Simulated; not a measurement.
# ZnNi3: one candidate structure, part 2 of 3

Aim: relax ZnNi3 from this start, A15 type (Pm-3n, No. 223), and see where it ends.

DFT r2SCAN, scalar-relativistic, plane waves, PAW. Earlier steps stand in the parts before.

## 3. The relaxation

input.yaml

```yaml
crystal:
  lattice:
    - [4.4817464596, 0.0, 0.0]
    - [0.0, 4.4817464596, 0.0]
    - [0.0, 0.0, 4.4817464596]
  atoms:
    - { symbol: Zn, position: [0.0, 0.0, 0.0] }
    - { symbol: Zn, position: [0.5, 0.5, 0.5] }
    - { symbol: Ni, position: [0.0, 0.5, 0.25], spin: 0.61 }
    - { symbol: Ni, position: [0.0, 0.5, 0.75], spin: 0.61 }
    - { symbol: Ni, position: [0.25, 0.0, 0.5], spin: 0.61 }
    - { symbol: Ni, position: [0.75, 0.0, 0.5], spin: 0.61 }
    - { symbol: Ni, position: [0.5, 0.75, 0.0], spin: 0.61 }
    - { symbol: Ni, position: [0.5, 0.25, 0.0], spin: 0.61 }
basis:
  ecutwfc: 500
kpoints:
  mp_grid: { grid: [8, 8, 8] }
hamiltonian:
  xc: r2scan
scf:
  occupations: { method: gaussian, width: 0.1 }
output:
  forces: true
  stress: true
  eigenvalues: true
  populations: true
  write_density: true
  write_potential: true
  elf: true
  volumetric_format: npy
magnetization:
  spin_polarized: true
relax:
  adjacent_minimum: "off"
  f_tol: 0.01
  max_steps: 80
  cell: { stress_tol: 0.05 }
```

Command:

```
$ dft run input.yaml --threads 1 --pin off --max-ram 2560MiB --backend cpu --events-out ev --progress --plain --runs-dir out
```

Log:

```text
Warning: RAYON_NUM_THREADS=1 ignored (pool sized by the plan → 1); use --threads N
Engine: dft, x86_64-unknown-linux-gnu
Pseudopotentials: kind: paw
Pseudopotential: Zn, paw, valence charge 12, recommended cutoff 500 eV (meta_gga), Zn.paw
Pseudopotential: Ni, paw, valence charge 18, recommended cutoff 500 eV (meta_gga), Ni.paw
Functional definition: r2SCAN
  parameter k0 = 0.174
  parameter k1 = 0.065
  parameter a1 = 4.9479
  exchange = r2scan_x(k0 = k0, k1 = k1, a1 = a1)
  correlation = r2scan_c
Crystal: 8 atoms, lattice volume = 90.021 Å³
Basis set: ecut = 500 eV, 2301 PW (Γ), exchange–correlation on 144×144×144 points (64 copies of the dense FFT grid, shifted against one another)
Bands: 82, of which v1, the nominal top of the filled ones, is band 66 counted from 1 (65 counted from 0)
Symmetry: 48 space group operations
Space group: Pm-3n (ITA 223), of the structure as read, at distance tolerance 4.5e-5 Å
Magnetic group: BNS 223.104 (UNI 1606), of the structure as read, at distance tolerance 4.5e-5 Å
k-points: 35 of 512
Non-local potential: Zn, projectors of the file, l = 0: 2, l = 1: 2, l = 2: 3, l = 3: 1
Non-local potential: Ni, projectors of the file, l = 0: 3, l = 1: 2, l = 2: 3, l = 3: 1
PAW form: soft (Blöchl's): semilocal exchange-correlation on the pseudo side does not see the compensation charge
PAW frozen core: Zn, regenerated for the run's functional (the file was generated under x = pbe(κ = 0.804, μ = 0.2195149727645171), c = pbe(β = 0.06672455060314922))
PAW frozen core: Ni, regenerated for the run's functional (the file was generated under x = pbe(κ = 0.804, μ = 0.2195149727645171), c = pbe(β = 0.06672455060314922))
PAW one-centre angular grid: Zn, 590 points (default); XC on 261 of its mesh's 2673 points in the sphere
PAW one-centre angular grid: Ni, 590 points (default); XC on 160 Gauss nodes
Initial density: superposition of atomic densities (chi_scale 0.1, normalization cell)
Starting moments: Σ|m| = 3.66 μB on 6 of 8 sites
Initial wavefunctions: pseudopotential atomic-orbital guess
Functional: x = r2scan, c = r2scan; τ floored in thin density (d = 2e-4 eV/Å³)
iter 1 solved again at ethr=2.42e-3 eV; its pass at ethr=3.10e-3 eV (dr2=3.19e0 eV) is discarded
SCF iter   1: F=—  HF=-41715.569778 eV  |F-HF|=—  |Δ(HF+E_count)|=         —  Δρ=3.80e-2 (↑3.80e-2 ↓3.15e-2)  dr2=3.76e0  dr2_τ=3.18e-2  dr2_m=1.81e-1  M=3.510 μB ∫|m|=3.904 μB  β_m=1.00  ethr=2.42e-3  ⟨swp⟩=4.0  Hψ=32529  notcnv=0
Mixer restart at iter 1: flushing history
preconditioner: auto → Kerker (q_TF=auto, 2.908 Å⁻¹)  [metal: Δε(μ)=0.003 eV  Ē_g=9.462 eV  σ=0.100 eV  W_gap=0.01  n_scr=32 (ndim 8)  ℏωp=35.9 eV  f_vac=0.000  D(μ)=13.58/eV (n_scr^D=202)]
spin=Collinear: Kerker preconditioning applied to the charge; magnetization (m = ρ↑ − ρ↓) channel mixes plain (no charge-response kernel on spin).
SCF iter   2: F=—  HF=-41716.617441 eV  |F-HF|=—  |Δ(HF+E_count)|=    1.05e0  Δρ=1.76e-2 (↑1.76e-2 ↓1.71e-2)  dr2=1.60e0  dr2_τ=4.97e-3  dr2_m=3.74e-3  M=3.427 μB ∫|m|=4.012 μB  β_m=1.00  ethr=2.42e-3  ⟨swp⟩=4.1  Hψ=12009  notcnv=0  defer=206  κ⁻¹=1.0e0(r=1)
SCF iter   3: F=—  HF=-41720.631184 eV  |F-HF|=—  |Δ(HF+E_count)|=    4.01e0  Δρ=2.77e-2 (↑1.85e-2 ↓2.77e-2)  dr2=2.03e0  dr2_τ=1.06e-3  dr2_m=2.41e-2  M=3.111 μB ∫|m|=3.883 μB  β_m=1.00  ethr=1.21e-3  ⟨swp⟩=2.8  Hψ=7358  notcnv=0  defer=551  κ⁻¹=3.0e-1(r=2)
SCF iter   4: F=—  HF=-41719.133673 eV  |F-HF|=—  |Δ(HF+E_count)|=    1.50e0  Δρ=3.18e-2 (↑2.13e-2 ↓3.18e-2)  dr2=2.53e0  dr2_τ=2.14e-3  dr2_m=3.21e-2  M=3.221 μB ∫|m|=3.955 μB  β_m=1.00  ethr=1.21e-3  ⟨swp⟩=2.3  Hψ=6325  notcnv=0  defer=558  κ⁻¹=1.2e-2(r=3)
SCF iter   5: F=—  HF=-41722.410797 eV  |F-HF|=—  |Δ(HF+E_count)|=    3.28e0  Δρ=8.48e-3 (↑8.48e-3 ↓8.03e-3)  dr2=1.88e-1  dr2_τ=5.24e-4  dr2_m=1.65e-3  M=2.641 μB ∫|m|=3.441 μB  β_m=1.00  ethr=1.21e-3  ⟨swp⟩=3.5  Hψ=12077  notcnv=0  defer=573  κ⁻¹=4.9e-4(r=4)
SCF iter   6: F=—  HF=-41722.488749 eV  |F-HF|=—  |Δ(HF+E_count)|=         —  Δρ=1.33e-2 (↑1.33e-2 ↓4.85e-3)  dr2=5.96e-2  dr2_τ=3.14e-4  dr2_m=4.17e-2  M=2.296 μB ∫|m|=2.960 μB  β_m=1.00  ethr=1.43e-4  ⟨swp⟩=2.8  Hψ=11483  notcnv=0  defer=615
Mixer restart at iter 6: flushing history
SCF iter   7: F=—  HF=-41722.542067 eV  |F-HF|=—  |Δ(HF+E_count)|=   5.33e-2  Δρ=6.12e-3 (↑6.12e-3 ↓4.98e-3)  dr2=4.04e-2  dr2_τ=2.26e-4  dr2_m=4.07e-4  M=2.278 μB ∫|m|=2.932 μB  β_m=1.00  ethr=4.51e-5  ⟨swp⟩=2.5  Hψ=10442  notcnv=0  defer=615  κ⁻¹=1.0e0(r=1)
SCF iter   8: F=—  HF=-41722.642805 eV  |F-HF|=—  |Δ(HF+E_count)|=   1.01e-1  Δρ=4.49e-3 (↑4.49e-3 ↓4.29e-3)  dr2=2.97e-2  dr2_τ=1.35e-4  dr2_m=1.99e-5  M=2.279 μB ∫|m|=2.912 μB  β_m=1.00  ethr=3.06e-5  ⟨swp⟩=2.3  Hψ=9365  notcnv=0  defer=615  κ⁻¹=4.8e-2(r=2)
SCF iter   9: F=—  HF=-41722.727536 eV  |F-HF|=—  |Δ(HF+E_count)|=   8.47e-2  Δρ=1.94e-3 (↑1.94e-3 ↓1.69e-3)  dr2=9.63e-3  dr2_τ=6.88e-5  dr2_m=1.91e-5  M=2.282 μB ∫|m|=2.871 μB  β_m=1.00  ethr=2.25e-5  ⟨swp⟩=2.0  Hψ=10652  notcnv=0  defer=615  κ⁻¹=1.3e-2(r=3)
SCF iter  10: F=—  HF=-41722.725034 eV  |F-HF|=—  |Δ(HF+E_count)|=   2.50e-3  Δρ=7.89e-4 (↑7.05e-4 ↓7.89e-4)  dr2=1.54e-3  dr2_τ=3.73e-6  dr2_m=3.31e-6  M=2.277 μB ∫|m|=2.863 μB  β_m=1.00  ethr=7.30e-6  ⟨swp⟩=2.3  Hψ=8913  notcnv=0  defer=615  κ⁻¹=1.7e-3(r=4)
SCF iter  11: F=—  HF=-41722.725680 eV  |F-HF|=—  |Δ(HF+E_count)|=   6.46e-4  Δρ=5.48e-4 (↑1.99e-4 ↓5.48e-4)  dr2=2.03e-4  dr2_τ=5.88e-7  dr2_m=3.99e-5  M=2.263 μB ∫|m|=2.849 μB  β_m=1.00  ethr=1.16e-6  ⟨swp⟩=2.0  Hψ=8735  notcnv=0  defer=614  κ⁻¹=1.2e-3(r=5)
SCF iter  12: F=—  HF=-41722.725690 eV  |F-HF|=—  |Δ(HF+E_count)|=   1.02e-5  Δρ=3.61e-4 (↑1.58e-4 ↓3.61e-4)  dr2=6.90e-5  dr2_τ=3.37e-7  dr2_m=2.03e-5  M=2.261 μB ∫|m|=2.846 μB  β_m=1.00  ethr=1.54e-7  ⟨swp⟩=1.6  Hψ=6171  notcnv=0  defer=614  κ⁻¹=2.8e-5(r=6)
SCF iter  13: F=—  HF=-41722.726149 eV  |F-HF|=—  |Δ(HF+E_count)|=   4.59e-4  Δρ=2.97e-4 (↑1.32e-4 ↓2.97e-4)  dr2=2.18e-5  dr2_τ=1.67e-7  dr2_m=2.99e-5  M=2.238 μB ∫|m|=2.819 μB  β_m=1.00  ethr=5.23e-8  ⟨swp⟩=2.5  Hψ=10515  notcnv=0  defer=614  κ⁻¹=9.5e-6(r=7)
SCF iter  14: F=—  HF=-41722.726159 eV  |F-HF|=—  |Δ(HF+E_count)|=   9.59e-6  Δρ=1.94e-4 (↑1.31e-4 ↓1.94e-4)  dr2=9.29e-6  dr2_τ=9.73e-8  dr2_m=1.45e-5  M=2.233 μB ∫|m|=2.812 μB  β_m=1.00  ethr=1.65e-8  ⟨swp⟩=1.7  Hψ=7247  notcnv=0  defer=614  κ⁻¹=5.4e-6(r=8)
SCF iter  15: F=—  HF=-41722.726180 eV  |F-HF|=—  |Δ(HF+E_count)|=   2.10e-5  Δρ=1.23e-4 (↑1.04e-4 ↓1.23e-4)  dr2=5.32e-6  dr2_τ=5.09e-8  dr2_m=5.68e-6  M=2.226 μB ∫|m|=2.804 μB  β_m=1.00  ethr=7.04e-9  ⟨swp⟩=2.1  Hψ=9044  notcnv=0  defer=614  κ⁻¹=5.0e-6(r=8)
SCF iter  16: F=—  HF=-41722.726214 eV  |F-HF|=—  |Δ(HF+E_count)|=   3.43e-5  Δρ=1.17e-4 (↑2.45e-5 ↓1.17e-4)  dr2=7.09e-6  dr2_τ=2.11e-8  dr2_m=2.69e-6  M=2.212 μB ∫|m|=2.787 μB  β_m=1.00  ethr=4.03e-9  ⟨swp⟩=2.1  Hψ=10517  notcnv=0  defer=614  κ⁻¹=1.7e-6(r=8)
SCF iter  17: F=—  HF=-41722.726220 eV  |F-HF|=—  |Δ(HF+E_count)|=   6.16e-6  Δρ=7.00e-5 (↑1.91e-5 ↓7.00e-5)  dr2=2.06e-6  dr2_τ=7.00e-9  dr2_m=1.07e-6  M=2.208 μB ∫|m|=2.782 μB  β_m=1.00  ethr=4.03e-9  ⟨swp⟩=2.1  Hψ=8020  notcnv=0  defer=614  κ⁻¹=2.7e-6(r=8)
SCF iter  18: F=—  HF=-41722.726228 eV  |F-HF|=—  |Δ(HF+E_count)|=   8.03e-6  Δρ=4.32e-5 (↑9.33e-6 ↓4.32e-5)  dr2=8.45e-7  dr2_τ=2.58e-9  dr2_m=3.86e-7  M=2.201 μB ∫|m|=2.775 μB  β_m=1.00  ethr=1.56e-9  ⟨swp⟩=2.0  Hψ=10182  notcnv=0  defer=614  κ⁻¹=1.4e-6(r=8)
SCF iter  19: F=—  HF=-41722.726231 eV  |F-HF|=—  |Δ(HF+E_count)|=   2.57e-6  Δρ=1.51e-5 (↑8.01e-6 ↓1.51e-5)  dr2=1.35e-7  dr2_τ=5.26e-10  dr2_m=3.61e-8  M=2.196 μB ∫|m|=2.769 μB  β_m=1.00  ethr=6.40e-10  ⟨swp⟩=2.1  Hψ=10345  notcnv=0  defer=614  κ⁻¹=1.0e-4(r=8)
SCF iter  20: F=—  HF=-41722.726231 eV  |F-HF|=—  |Δ(HF+E_count)|=   5.24e-7  Δρ=8.52e-6 (↑8.52e-6 ↓4.45e-6)  dr2=5.82e-8  dr2_τ=2.34e-10  dr2_m=7.46e-9  M=2.195 μB ∫|m|=2.767 μB  β_m=1.00  ethr=1.02e-10  ⟨swp⟩=2.1  Hψ=10398  notcnv=0  defer=614  κ⁻¹=1.3e-4(r=8)
SCF iter  21: F=—  HF=-41722.726231 eV  |F-HF|=—  |Δ(HF+E_count)|=   7.84e-8  Δρ=5.59e-6 (↑5.59e-6 ↓4.39e-6)  dr2=3.89e-8  dr2_τ=1.97e-10  dr2_m=8.02e-10  M=2.194 μB ∫|m|=2.766 μB  β_m=1.00  ethr=4.41e-11  ⟨swp⟩=2.1  Hψ=9733  notcnv=0  defer=614  κ⁻¹=5.3e-5(r=8)
SCF iter  22: F=—  HF=-41722.726232 eV  |F-HF|=—  |Δ(HF+E_count)|=   1.63e-7  Δρ=5.86e-6 (↑1.47e-6 ↓5.86e-6)  dr2=1.97e-8  dr2_τ=6.59e-11  dr2_m=8.11e-9  M=2.194 μB ∫|m|=2.766 μB  β_m=1.00  ethr=2.95e-11  ⟨swp⟩=2.0  Hψ=9868  notcnv=0  defer=614  κ⁻¹=4.1e-5(r=8)
SCF iter  23: F=-41722.726232 eV  HF=-41722.726232 eV  |F-HF|=2.62e-10  |Δ(HF+E_count)|=   9.43e-8  Δρ=1.91e-6 (↑1.55e-6 ↓1.91e-6)  dr2=6.02e-9  dr2_τ=8.31e-12  dr2_m=6.71e-11  M=2.193 μB ∫|m|=2.765 μB  ethr=1.49e-11  ⟨swp⟩=13.6  Hψ=50711  notcnv=0
SCF 1 converged in 23 iterations: F = -41722.726232 eV  dr2 = 6.02e-9
relax step   1: F+E_penalty+E_count = -41722.72623164 eV  Δ(F+E_penalty+E_count) = +0.000e0 eV  max|allowed force component| = 2.790e-17 eV/Å  Δτ_max = 0.0000 Å  P = -0.198 GPa  Ω = 90.021 Å³  (23 SCF iters, dr2 threshold 1.00e-7 eV, accepted)
[... 18 lines left out ...]
relax step   2: F+E_penalty+E_count = -41722.72633653 eV  Δ(F+E_penalty+E_count) = -1.049e-4 eV  max|allowed force component| = 2.284e-17 eV/Å  Δτ_max = 0.0000 Å  P = -0.098 GPa  Ω = 89.968 Å³  energy of the carried Pulay correction = +5.599e-5 eV  (10 SCF iters, dr2 threshold 9.82e-8 eV, accepted)
[... 17 lines left out ...]
relax step   3: F+E_penalty+E_count = -41722.72640769 eV  Δ(F+E_penalty+E_count) = -7.116e-5 eV  max|allowed force component| = 7.185e-17 eV/Å  Δτ_max = 0.0000 Å  P = -0.003 GPa  Ω = 89.917 Å³  energy of the carried Pulay correction = +1.106e-4 eV  (12 SCF iters, dr2 threshold 2.40e-8 eV, accepted)
[... 24 lines left out ...]
relax step   4: F+E_penalty+E_count = -41722.72634709 eV  Δ(F+E_penalty+E_count) = +6.060e-5 eV  max|allowed force component| = 5.031e-17 eV/Å  Δτ_max = 0.0000 Å  P = -0.004 GPa  Ω = 89.917 Å³  stress off target by 4.24e-3 GPa  SCF on the basis re-selected at this cell (its energy is not comparable with the rows above)  (19 SCF iters)
basis re-selected at this cell: Δ(F+E_penalty+E_count) = +6.060e-5 eV, ΔP = -0.001 GPa vs the last step (what re-selecting the basis moved, of the pressure what is left beyond the Pulay correction that the steps carried, after the strain that the cell walked since its last selection, with what the two solves' SCF thresholds leave and, on support functions, any second-order correction that the steps lacked; it is no measure of the basis error at this ecutwfc). This SCF's stress stands 4.24e-3 GPa from its target on what of the cell is left free (relax.cell.stress_tol is 5.00e-2 GPa) and its largest allowed force component is 5.03e-17 eV/Å (relax.f_tol is 1.00e-2 eV/Å): within both
SCF converged after 19 iterations
Stability not checked: this state was not tested for a lower state beside it, because the mixer in use, unlike msr1, does not test its closes by its own steps (another_mixer; see scf.mixing.algorithm and scf.lower_state_search)
Magnetization: 2.1750 μB (67.0875 up, 64.9125 down)
Absolute magnetization: 2.7468 μB (∫|ρ↑−ρ↓|, with the PAW one-centre terms)
Spin contamination: 0.0790 ħ² per cell (⟨S²⟩ above its minimum at these occupations)
Per-site moments (μB) at R_I (Å): [(-0.019915219879705116, 1.0330687356702952), (-0.01991521987970515, 1.0330687356702952), (0.40624263656073906, 0.9240047673554168), (0.4062426365607393, 0.9240047673554168), (0.40624263656073895, 0.9240047673554168), (0.40624263656073906, 0.9240047673554168), (0.40624263656073917, 0.9240047673554168), (0.40624263656073917, 0.9240047673554168)]
Free energy (F): -41722.726347 eV
Harris-Foulkes:  -41722.726347 eV  (|F-HF|=5.82e-11)
Internal energy: -41722.679109 eV  (E = F + TS)
E sigma→0 (E₀):  -41722.702728 eV
Entropy (-TS):   -0.047239 eV (-5.905 meV/atom)
Fermi energy:    16.690281 eV
--- Per-component energies (eV) ---
  E_band       = -1734.855356
  E_kinetic    = 1965.734363
  E_local      = -24269.046258  (includes V_loc(G=0)·N_el)
  E_nonlocal   = 5091.724877
  E_hartree    = 10218.141190
  E_xc         = -722.360251
  E_vxc        = -811.612793  (∫ρ·V_xc dr)
  E_paw        = -13576.227750  (= ΣΔE_a)
  E_vpaw       = -4206.210052  (= ΣTr[D̂ρ^β])
  E_aug_tail   = 0.001364  (compensation charges beyond the density's cutoff)
  E_vtau       = 58.271996  (kinetic-family band-sum trace: ∫τ·v_τ [+ j·A + Jᵃ·Aᵃ] dr)
  E_ewald      = -20428.480994
  E_core_change = -2.165649  (= ΣΔE_core)
  E_smearing   = -0.047239  (= −TS)
  E_closure    = 0.000000  (closes the sum)
  Σ components = -41722.726347   (vs F -41722.726347, Δ=0.00e0)
--- Forces (eV/Å), atoms counted from 1 ---
  atom   1  Zn     0.00000000    -0.00000000     0.00000000
  atom   2  Zn    -0.00000000     0.00000000     0.00000000
  atom   3  Ni    -0.00000000    -0.00000000     0.00000000
  atom   4  Ni     0.00000000     0.00000000    -0.00000000
  atom   5  Ni    -0.00000000     0.00000000     0.00000000
  atom   6  Ni     0.00000000    -0.00000000    -0.00000000
  atom   7  Ni     0.00000000     0.00000000     0.00000000
  atom   8  Ni    -0.00000000     0.00000000    -0.00000000
  max |Σ_I F_I| component: 1.39e-17 eV/Å
--- Stress (GPa, compression-positive) ---
       -0.004238      -0.000000      -0.000000
       -0.000000      -0.004238      -0.000000
       -0.000000      -0.000000      -0.004238
  P = ⅓ Tr σ = -0.0042 GPa (-0.042 kbar)
--- Band table (eV; the first three rows and the last of 70) ---
  k-point 0 ↑: bands = ["-90.2618", "-90.2531", "-90.2531", "-90.2129", "-90.2129", "-90.2129", "-49.4040", "-49.4040", "-49.3828", "-49.1776", "-49.1776", "-49.1776", "-49.1273", "-49.1273", "-49.1273", "-49.1232", "-49.1232", "-49.1232", "-49.1088", "-49.1088", "-49.1088", "-49.0467", "-49.0467", "-49.0467", "6.6118", "9.0772", "9.0772", "9.2851", "9.2851", "9.2851", "9.3381", "9.3381", "9.5215", "9.5215", "9.5215", "11.3504", "12.6938", "12.6938", "12.8271", "12.8271", "12.8271", "12.9938", "13.3275", "13.3275", "13.3275", "13.6373", "13.6373", "13.6373", "13.7600", "14.3678", "14.3678", "14.3678", "14.5312", "14.5312", "15.5244", "15.5244", "15.5244", "15.6321", "15.6321", "16.0545", "16.0545", "16.0545", "16.0552", "16.0552", "16.0552", "17.5110", "17.5110", "17.5110", "18.0811", "18.0811", "18.6943", "23.6266", "23.6266", "23.6266", "24.6704", "24.6704", "24.9751", "24.9751", "24.9751", "25.4276", "26.9858", "26.9858"]
[... 3 lines left out ...]
--- Relaxed structure (3 steps of the walk, 3 accepted, 1 SCFs on fresh bases) ---
  F+E_penalty+E_count = -41722.72634709 eV   max|allowed force component| = 5.031e-17 eV/Å   (the final SCF, on the basis selected at the relaxed cell)
  cell:  # Å, volume = 89.9168 Å³
    - [4.480023114450506, 2.638122788405432e-34, -4.012354050806741e-36]
    - [2.618061018151399e-34, 4.480023114450506, -2.5679065925163143e-34]
    - [-4.012354050806741e-36, -2.5679065925163143e-34, 4.480023114450506]
  atoms:
    - { symbol: Zn, position: [-2.562698174465535e-35, 6.798424196453328e-36, -3.645759889301749e-37] }
    - { symbol: Zn, position: [0.49999999999999994, 0.49999999999999994, 0.49999999999999994] }
    - { symbol: Ni, position: [-2.126256127285817e-36, 0.49999999999999994, 0.24999999999999997] }
    - { symbol: Ni, position: [-2.3165000965692825e-35, 0.49999999999999994, 0.7499999999999999] }
    - { symbol: Ni, position: [0.24999999999999997, -5.497491171206088e-35, 0.49999999999999994] }
    - { symbol: Ni, position: [0.7499999999999999, 2.918006764156718e-35, 0.49999999999999994] }
    - { symbol: Ni, position: [0.49999999999999994, 0.7499999999999999, -3.050373202343832e-36] }
    - { symbol: Ni, position: [0.49999999999999994, 0.24999999999999997, 5.230834872348285e-36] }
--- Löwdin populations: 8 sites ---
  site symbol       q [e]    m [muB]
     0     Zn     11.0541    -0.0092
     1     Zn     11.0541    -0.0092
     2     Ni     17.9787     0.3995
     3     Ni     17.9787     0.3995
     4     Ni     17.9787     0.3995
     5     Ni     17.9787     0.3995
     6     Ni     17.9787     0.3995
     7     Ni     17.9787     0.3995
  spilling = 0.015298 (of n_electrons = 132.000000)
```

Wall time 6 min (1 thread of AMD EPYC 7B13 (Zen 3), shared host); peak memory 1 GiB.

The steps of the relaxation:

| step | E - E(step 1) (eV/cell) | largest force component (eV/Å) | pressure (GPa) | volume (Å³) |
| --- | --- | --- | --- | --- |
| 1 | 0.0000 | 0.0000 | -0.20 | 90.02 |
| 2 | -0.0001 | 0.0000 | -0.10 | 89.97 |
| 3 | -0.0002 | 0.0000 | 0.00 | 89.92 |
| 4 | -0.0001 | 0.0000 | 0.00 | 89.92 |

Step 1 is the start. Step 4 repeats the geometry before it on a plane-wave basis chosen anew for that cell, so its energy need not be comparable with the rows above.

|  | before | after | change |
| --- | --- | --- | --- |
| a (Å) | 4.482 | 4.480 | 0.0 % |
| b (Å) | 4.482 | 4.480 | 0.0 % |
| c (Å) | 4.482 | 4.480 | 0.0 % |
| volume (Å³/atom) | 11.25 | 11.24 | -0.1 % |
| shortest distance (Å) | 2.241 | 2.240 | 0.0 % |
| space group (0.01 Å) | Pm-3n | Pm-3n | same |

Forces and stress were held to the start's 48 operations: a distortion of lower symmetry was not tested.

By site:

| atom | moment in the atom's sphere (μB) | Löwdin electrons |
| --- | --- | --- |
| Zn1 | -0.02 | 11.05 |
| Zn2 | -0.02 | 11.05 |
| Ni3 | 0.41 | 17.98 |
| Ni4 | 0.41 | 17.98 |
| Ni5 | 0.41 | 17.98 |
| Ni6 | 0.41 | 17.98 |
| Ni7 | 0.41 | 17.98 |
| Ni8 | 0.41 | 17.98 |

The Löwdin counts miss 2.02 of the 132 electrons, which the atomic orbitals do not span, so they are no charges.

Density in a lattice plane of the grid's cell (edges 4.48 and 4.48 Å, at 0.000 of the third edge), which holds Zn and Ni.

Values in e/Å³, 12 rows by 12 columns:
```
11.17  3.53  0.66  0.27  0.26  0.33  0.38  0.33  0.26  0.27  0.66  3.53
 1.01  0.67  0.34  0.23  0.22  0.24  0.26  0.24  0.22  0.23  0.34  0.67
 0.30  0.31  0.31  0.29  0.27  0.23  0.22  0.23  0.27  0.29  0.31  0.31
 0.29  0.39  0.97  1.63  0.94  0.37  0.26  0.37  0.94  1.63  0.97  0.39
 0.39  0.91  7.37 18.95  7.51  1.03  0.40  1.03  7.51 18.95  7.37  0.91
 0.44  1.45 17.56 52.28 18.16  1.74  0.48  1.74 18.16 52.28 17.56  1.45
 0.39  0.91  7.37 18.95  7.51  1.03  0.40  1.03  7.51 18.95  7.37  0.91
 0.29  0.39  0.97  1.63  0.94  0.37  0.26  0.37  0.94  1.63  0.97  0.39
 0.30  0.31  0.31  0.29  0.27  0.23  0.22  0.23  0.27  0.29  0.31  0.31
 1.01  0.67  0.34  0.23  0.22  0.24  0.26  0.24  0.22  0.23  0.34  0.67
11.17  3.53  0.66  0.27  0.26  0.33  0.38  0.33  0.26  0.27  0.66  3.53
45.81 11.17  1.01  0.30  0.29  0.39  0.44  0.39  0.29  0.30  1.01 11.17
```
Columns run along the first of these edges and rows up along the second, over one cell in 12 and 12 even steps from the bottom left corner. Atoms in the plane (fractional): Zn at (1.00, 1.00), Ni at (0.25, 0.50), Ni at (0.75, 0.50).

ELF in the same plane.

Values, 12 rows by 12 columns:
```
0.00 0.04 0.19 0.27 0.30 0.24 0.22 0.24 0.30 0.27 0.19 0.04
0.16 0.19 0.22 0.30 0.31 0.27 0.26 0.27 0.31 0.30 0.22 0.19
0.25 0.25 0.22 0.19 0.20 0.26 0.29 0.26 0.20 0.19 0.22 0.25
0.29 0.21 0.21 0.23 0.20 0.18 0.24 0.18 0.20 0.23 0.21 0.21
0.23 0.21 0.35 0.47 0.35 0.21 0.21 0.21 0.35 0.47 0.35 0.21
0.22 0.23 0.45 0.68 0.45 0.23 0.21 0.23 0.45 0.68 0.45 0.23
0.23 0.21 0.35 0.47 0.35 0.21 0.21 0.21 0.35 0.47 0.35 0.21
0.29 0.21 0.21 0.23 0.20 0.18 0.24 0.18 0.20 0.23 0.21 0.21
0.25 0.25 0.22 0.19 0.20 0.26 0.29 0.26 0.20 0.19 0.22 0.25
0.16 0.19 0.22 0.30 0.31 0.27 0.26 0.27 0.31 0.30 0.22 0.19
0.00 0.04 0.19 0.27 0.30 0.24 0.22 0.24 0.30 0.27 0.19 0.04
0.00 0.00 0.16 0.25 0.29 0.23 0.22 0.23 0.29 0.25 0.16 0.00
```
Columns run along the first of these edges and rows up along the second, over one cell in 12 and 12 even steps from the bottom left corner. Atoms in the plane (fractional): Zn at (1.00, 1.00), Ni at (0.25, 0.50), Ni at (0.75, 0.50).

Both are smooth fields of the valence electrons: close to the nuclei they are not physical.

Spin density (up less down) in a lattice plane of the grid's cell (edges 4.48 and 4.48 Å, at 0.000 of the third edge), which holds Zn and Ni.

Ten even steps from '0' (-0.02 e/Å³) to '9' (1.47 e/Å³):
```
000000000000000000000000
000000000000000000000000
000000000000000000000000
000000000000000000000000
000000000000000000000000
000000000000000000000000
000000000000000000000000
000001110000000001110000
000024642000000024642000
000137973100000137973100
000024642000000024642000
000001110000000001110000
000000000000000000000000
000000000000000000000000
000000000000000000000000
000000000000000000000000
000000000000000000000000
000000000000000000000000
000000000000000000000000
000000000000000000000000
```
Columns run along the first of these edges and rows up along the second, over one cell in 24 and 20 even steps from the bottom left corner. Atoms in the plane (fractional): Zn at (1.00, 1.00), Ni at (0.25, 0.50), Ni at (0.75, 0.50).

(Continued in part 3 of 3.)
